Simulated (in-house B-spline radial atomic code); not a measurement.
**Mc⁷⁶⁺: binding energies from hole states**

How tightly is each shell of Mc⁷⁶⁺ bound, and how much do the other electrons relax when one leaves?

Program: in-house B-spline radial atomic code version 1. Level of theory: Dirac-Hartree-Fock, average of configuration, Fermi nucleus, basis-set limit. These are calculated values, not measurements, unless marked.

### Step 1. The atom as given

| Property | Result |
| --- | --- |
| element | moscovium (Z = 115) |
| charge | +76 |
| electrons | 39 |
| configuration | [Kr] 4d3 |
| Hamiltonian | Dirac-Coulomb |
| nucleus | Fermi, rms radius 6.104 fm |

The outer shells:

[Kr] 4d3
```
[Kr] core
4d [↑ ][↑ ][↑ ][  ][  ]
```

The boxes draw the filling by Hund's rule, which heavy ions in jj coupling don't follow; these runs average over all states of the configuration.

The configuration is taken from the isoelectronic series, and need not be the lowest at this charge.

The run's settings:

```ini
Z = 115
electrons = 39.0
configuration = [Kr] 4d3
hamiltonian = dirac
method = hf
spin_polarised = False
nucleus = fermi
rms_radius = 6.103572572549927
mass_number = 290
atomic_mass = 290.196235
speed_of_light = 137.035999084
```

This reference run was done before. Its total energy is -45505.731927 hartree, and its levels are (the highest eight at most):

```csv
orbital,occupation,energy (eV),<r> (bohr)
3p3/2,4,-12924.7,0.1159
3d3/2,4,-12158.1,0.09873
3d5/2,6,-11628.6,0.1050
4s1/2,2,-7824.31,0.2045
4p1/2,2,-7576.15,0.1987
4p3/2,4,-6484.29,0.2327
4d3/2,1.2,-6146.63,0.2198
4d5/2,1.8,-5960.62,0.2281
```

### Step 2. The 3d3/2 hole

In configurations, a minus sign after the shell means j = l − 1/2 and a plus sign j = l + 1/2; the count of electrons follows.

The settings differ from step 1 so:

```diff
@@ -1,4 +1,4 @@
 Z = 115
-electrons = 39.0
-configuration = [Kr] 4d3
+electrons = 38.0
+configuration = 1s2 2s2 2p6 3s2 3p6 3d-3 3d+6 4s2 4p6 4d3
 hamiltonian = dirac
```

Main fields of the result record, rounded:

```text
status: converged
iterations: 8
energy [hartree]: {"total": -45059.2595471, "kinetic": 68899.1242354, "nuclear": -120150.900179, "coulomb": 6671.98376574, "exact_exchange": -479.467369562}
breit [hartree]: {"gaunt": 92.6101, "retardation": -8.933127, "frequency_dependence": -2.873851}
qed [hartree]: {"uehling": -37.98387, "wichmann_kroll": 2.43058}
recoil [hartree]: 0.04242058
orbitals [hartree, bohr; first row names the columns]:
  - ["name", "occ", "eps", "<r>"]
  - ["1s1/2", 2.0, -7808.1157, 0.0093172]
  - ["2s1/2", 2.0, -1774.4119, 0.038113]
  - ["2p1/2", 2.0, -1735.9499, 0.029291]
  - ["2p3/2", 4.0, -1270.0324, 0.043152]
  - ["3s1/2", 2.0, -618.64375, 0.10027]
  - ["3p1/2", 2.0, -600.00704, 0.09231]
  - ["3p3/2", 4.0, -482.48046, 0.11546]
  - ["3d3/2", 3.0, -455.03256, 0.098197]
  - ["3d5/2", 6.0, -435.44023, 0.10442]
  - ["4s1/2", 2.0, -292.71182, 0.20337]
  - ["4p1/2", 2.0, -283.68216, 0.19742]
  - ["4p3/2", 4.0, -243.00314, 0.2311]
  - ["4d3/2", 1.2, -230.73732, 0.21806]
  - ["4d5/2", 1.8, -223.89487, 0.22614]
sum_r [bohr^k]: {"-1": 1045.97, "1": 4.488868, "2": 0.8276691}
energy_minus_base [hartree]: 446.47238
```

It took 0.43 s on 1 thread, shared host.

energy_minus_base is the energy less that of the reference run.

### Step 3. The 3d5/2 hole

The settings differ from step 2 so:

```diff
@@ -2,3 +2,3 @@
 electrons = 38.0
-configuration = 1s2 2s2 2p6 3s2 3p6 3d-3 3d+6 4s2 4p6 4d3
+configuration = 1s2 2s2 2p6 3s2 3p6 3d-4 3d+5 4s2 4p6 4d3
 hamiltonian = dirac
```

Results of the run:

```text
status: converged
iterations: 8
energy [hartree]: {"total": -45078.6777209, "kinetic": 68959.101863, "nuclear": -120241.166798, "coulomb": 6683.48377331, "exact_exchange": -480.096559535}
breit [hartree]: {"gaunt": 92.8777, "retardation": -8.93686, "frequency_dependence": -2.859889}
qed [hartree]: {"uehling": -37.98118, "wichmann_kroll": 2.430423}
recoil [hartree]: 0.04237326
orbitals [hartree, bohr; first row names the columns]:
  - ["name", "occ", "eps", "<r>"]
  - ["1s1/2", 2.0, -7807.3128, 0.0093172]
  - ["2s1/2", 2.0, -1773.7653, 0.038117]
  - ["2p1/2", 2.0, -1735.492, 0.029302]
  - ["2p3/2", 4.0, -1269.2065, 0.043152]
  - ["3s1/2", 2.0, -618.41297, 0.10029]
  - ["3p1/2", 2.0, -600.4071, 0.092322]
  - ["3p3/2", 4.0, -482.054, 0.11552]
  - ["3d3/2", 4.0, -454.89735, 0.098288]
  - ["3d5/2", 5.0, -435.15697, 0.10445]
  - ["4s1/2", 2.0, -292.64997, 0.20341]
  - ["4p1/2", 2.0, -283.67348, 0.19743]
  - ["4p3/2", 4.0, -242.92913, 0.23116]
  - ["4d3/2", 1.2, -230.81064, 0.21791]
  - ["4d5/2", 1.8, -223.7543, 0.22633]
sum_r [bohr^k]: {"-1": 1046.755, "1": 4.483992, "2": 0.8267906}
energy_minus_base [hartree]: 427.054206
```

Wall time 0.46 s (1 thread, shared host).

Radial density 4πr²n(r) and radial functions P(r) = rR(r):

```csv
r (bohr),4πr²n,3d5/2,4d5/2
0.000876,77.92,0.0001,0.0001
0.00126,108.3,0.0003,0.0002
0.00180,143.0,0.0009,0.0006
0.00258,178.8,0.0023,0.0017
0.00369,206.8,0.0063,0.0045
0.00528,216.6,0.0166,0.0118
0.00757,203.6,0.0432,0.0305
0.0108,181.8,0.1069,0.0753
0.0155,182.9,0.2554,0.1790
0.0222,216.7,0.5662,0.3918
0.0319,227.9,1.1435,0.7712
0.0456,186.6,1.9927,1.2691
0.0654,188.3,2.8780,1.5851
0.0937,201.9,3.1751,1.0771
0.134,113.5,2.4172,-0.5628
0.192,80.42,1.0911,-2.2125
0.275,44.62,0.2371,-2.0746
0.394,4.509,0.0183,-0.7527
0.565,0.04314,0.0003,-0.0847
0.809,1.681e-05,0.0000,-0.0019
```

On the record's full grid the radial density has clear maxima near r = 0.0053, 0.027, 0.078 bohr.

X-ray form factor of the spherical density:

```csv
sinθ/λ (1/Å),f (electrons)
0,38.000
0.1,37.939
0.2,37.758
0.3,37.458
0.4,37.046
0.6,35.911
0.8,34.423
1,32.667
1.4,28.730
1.8,24.791
2.5,19.151
4,12.548
6,7.755
```

### Step 4. The 4s hole

The settings differ from step 3 so:

```diff
@@ -2,3 +2,3 @@
 electrons = 38.0
-configuration = 1s2 2s2 2p6 3s2 3p6 3d-4 3d+5 4s2 4p6 4d3
+configuration = 1s2 2s2 2p6 3s2 3p6 3d10 4s1 4p6 4d3
 hamiltonian = dirac
```

Results of the run:

```text
status: converged
iterations: 8
energy [hartree]: {"total": -45218.241766, "kinetic": 68920.8291458, "nuclear": -120435.595151, "coulomb": 6781.9743508, "exact_exchange": -485.450111944}
breit [hartree]: {"gaunt": 93.04493, "retardation": -8.966164, "frequency_dependence": -2.878496}
qed [hartree]: {"uehling": -37.73486, "wichmann_kroll": 2.416266}
recoil [hartree]: 0.0422196
orbitals [hartree, bohr; first row names the columns]:
  - ["name", "occ", "eps", "<r>"]
  - ["1s1/2", 2.0, -7803.9461, 0.0093169]
  - ["2s1/2", 2.0, -1769.732, 0.038125]
  - ["2p1/2", 2.0, -1731.5726, 0.0293]
  - ["2p3/2", 4.0, -1265.4308, 0.043171]
  - ["3s1/2", 2.0, -615.65034, 0.10054]
  - ["3p1/2", 2.0, -597.44385, 0.092506]
  - ["3p3/2", 4.0, -479.94683, 0.11576]
  - ["3d3/2", 4.0, -451.96409, 0.098605]
  - ["3d5/2", 6.0, -432.44324, 0.10482]
  - ["4s1/2", 1.0, -291.83641, 0.20386]
  - ["4p1/2", 2.0, -282.29394, 0.19805]
  - ["4p3/2", 4.0, -241.89174, 0.232]
  - ["4d3/2", 1.2, -229.81667, 0.21879]
  - ["4d5/2", 1.8, -222.90565, 0.2271]
sum_r [bohr^k]: {"-1": 1048.437, "1": 4.397906, "2": 0.7975886}
energy_minus_base [hartree]: 287.490161
```

It took 0.43 s on 1 thread, shared host.

### Step 5. The 4p1/2 hole

The settings differ from step 4 so:

```diff
@@ -2,3 +2,3 @@
 electrons = 38.0
-configuration = 1s2 2s2 2p6 3s2 3p6 3d10 4s1 4p6 4d3
+configuration = 1s2 2s2 2p6 3s2 3p6 3d10 4s2 4p-1 4p+4 4d3
 hamiltonian = dirac
```

Results of the run:

```text
status: converged
iterations: 8
energy [hartree]: {"total": -45227.3710689, "kinetic": 68928.8061009, "nuclear": -120445.571832, "coulomb": 6775.74326389, "exact_exchange": -486.348601986}
breit [hartree]: {"gaunt": 92.80031, "retardation": -8.961158, "frequency_dependence": -2.898442}
qed [hartree]: {"uehling": -37.88491, "wichmann_kroll": 2.423218}
recoil [hartree]: 0.04282766
orbitals [hartree, bohr; first row names the columns]:
  - ["name", "occ", "eps", "<r>"]
  - ["1s1/2", 2.0, -7804.6401, 0.0093165]
  - ["2s1/2", 2.0, -1770.1357, 0.038118]
  - ["2p1/2", 2.0, -1731.7018, 0.029303]
  - ["2p3/2", 4.0, -1265.7007, 0.043168]
  - ["3s1/2", 2.0, -615.95537, 0.10045]
  - ["3p1/2", 2.0, -597.39886, 0.092589]
  - ["3p3/2", 4.0, -480.10876, 0.11576]
  - ["3d3/2", 4.0, -452.05345, 0.098581]
  - ["3d5/2", 6.0, -432.58498, 0.10481]
  - ["4s1/2", 2.0, -291.41318, 0.20398]
  - ["4p1/2", 1.0, -282.84032, 0.19791]
  - ["4p3/2", 4.0, -242.16741, 0.23183]
  - ["4d3/2", 1.2, -229.62644, 0.21887]
  - ["4d5/2", 1.8, -223.03502, 0.22701]
sum_r [bohr^k]: {"-1": 1048.53, "1": 4.402859, "2": 0.7994436}
energy_minus_base [hartree]: 278.360858
```

Run time: 0.44 s. Hardware: 1 thread, shared host.

### Step 6. The 4p3/2 hole

The settings differ from step 5 so:

```diff
@@ -2,3 +2,3 @@
 electrons = 38.0
-configuration = 1s2 2s2 2p6 3s2 3p6 3d10 4s2 4p-1 4p+4 4d3
+configuration = 1s2 2s2 2p6 3s2 3p6 3d10 4s2 4p-2 4p+3 4d3
 hamiltonian = dirac
```

Results of the run:

```text
status: converged
iterations: 8
energy [hartree]: {"total": -45267.4755624, "kinetic": 69115.7225817, "nuclear": -120695.416315, "coulomb": 6799.88378003, "exact_exchange": -487.665608826}
breit [hartree]: {"gaunt": 93.1625, "retardation": -8.961046, "frequency_dependence": -2.815788}
qed [hartree]: {"uehling": -37.96738, "wichmann_kroll": 2.429381}
recoil [hartree]: 0.04230007
orbitals [hartree, bohr; first row names the columns]:
  - ["name", "occ", "eps", "<r>"]
  - ["1s1/2", 2.0, -7803.1394, 0.0093169]
  - ["2s1/2", 2.0, -1769.2696, 0.038122]
  - ["2p1/2", 2.0, -1730.998, 0.029301]
  - ["2p3/2", 4.0, -1264.8427, 0.043176]
  - ["3s1/2", 2.0, -615.30276, 0.10049]
  - ["3p1/2", 2.0, -596.98058, 0.092517]
  - ["3p3/2", 4.0, -479.45121, 0.11593]
  - ["3d3/2", 4.0, -451.49822, 0.09863]
  - ["3d5/2", 6.0, -431.96519, 0.10485]
  - ["4s1/2", 2.0, -291.13654, 0.20399]
  - ["4p1/2", 2.0, -282.29068, 0.19812]
  - ["4p3/2", 3.0, -241.95015, 0.23187]
  - ["4d3/2", 1.2, -229.63102, 0.21892]
  - ["4d5/2", 1.8, -222.58594, 0.22723]
sum_r [bohr^k]: {"-1": 1050.705, "1": 4.371053, "2": 0.7840122}
energy_minus_base [hartree]: 238.256365
```

It took 0.43 s on 1 thread, shared host.

### Step 7. The 4d hole

The settings differ from step 6 so:

```diff
@@ -2,3 +2,3 @@
 electrons = 38.0
-configuration = 1s2 2s2 2p6 3s2 3p6 3d10 4s2 4p-2 4p+3 4d3
+configuration = 1s2 2s2 2p6 3s2 3p6 3d10 4s2 4p6 4d2
 hamiltonian = dirac
```

Results of the run:

```text
status: converged
iterations: 8
energy [hartree]: {"total": -45283.9893205, "kinetic": 69143.4564997, "nuclear": -120735.232726, "coulomb": 6798.95055725, "exact_exchange": -491.163651241}
breit [hartree]: {"gaunt": 93.31918, "retardation": -8.991522, "frequency_dependence": -2.86788}
qed [hartree]: {"uehling": -37.96732, "wichmann_kroll": 2.429539}
recoil [hartree]: 0.04240756
orbitals [hartree, bohr; first row names the columns]:
  - ["name", "occ", "eps", "<r>"]
  - ["1s1/2", 2.0, -7802.9015, 0.0093172]
  - ["2s1/2", 2.0, -1769.3936, 0.038123]
  - ["2p1/2", 2.0, -1730.9928, 0.029304]
  - ["2p3/2", 4.0, -1265.0215, 0.043174]
  - ["3s1/2", 2.0, -615.50769, 0.10047]
  - ["3p1/2", 2.0, -597.13074, 0.092513]
  - ["3p3/2", 4.0, -479.67473, 0.11579]
  - ["3d3/2", 4.0, -451.63417, 0.098621]
  - ["3d5/2", 6.0, -432.12035, 0.10483]
  - ["4s1/2", 2.0, -291.42278, 0.20401]
  - ["4p1/2", 2.0, -282.30452, 0.19811]
  - ["4p3/2", 4.0, -241.91372, 0.23196]
  - ["4d3/2", 0.8, -229.73543, 0.21887]
  - ["4d5/2", 1.2, -222.84031, 0.22716]
sum_r [bohr^k]: {"-1": 1051.051, "1": 4.378592, "2": 0.7874408}
energy_minus_base [hartree]: 221.742607
```

Wall time 0.41 s (1 thread, shared host).

### Step 8. Results

| hole | ΔSCF (eV) | −ε of the parent (eV) | −ε less ΔSCF (eV) |
| --- | --- | --- | --- |
| 3d3/2 | 12149.1 | 12158.1 | 8.98 |
| 3d5/2 | 11620.7 | 11628.6 | 7.84 |
| 4s | 7823.01 | 7824.31 | 1.31 |
| 4p1/2 | 7574.58 | 7576.15 | 1.56 |
| 4p3/2 | 6483.29 | 6484.29 | 1.00 |
| 4d | 6033.92 | - | - |

**Reading.** Every ΔSCF value lies below −ε, since the other electrons relax into the hole: by 9.0 eV for 3d3/2 and 1.00 eV for 4p3/2. The spin-orbit splitting of the 3d hole is 528.40 eV. Two partly filled shells share a symmetry and can mix in the average, which may lower the energy, in these hole states: 3d3/2; 3d5/2. A dash stands where an open shell is averaged over j, so that no single parent level belongs to the hole. Values are for the free ion, measured from the vacuum level.
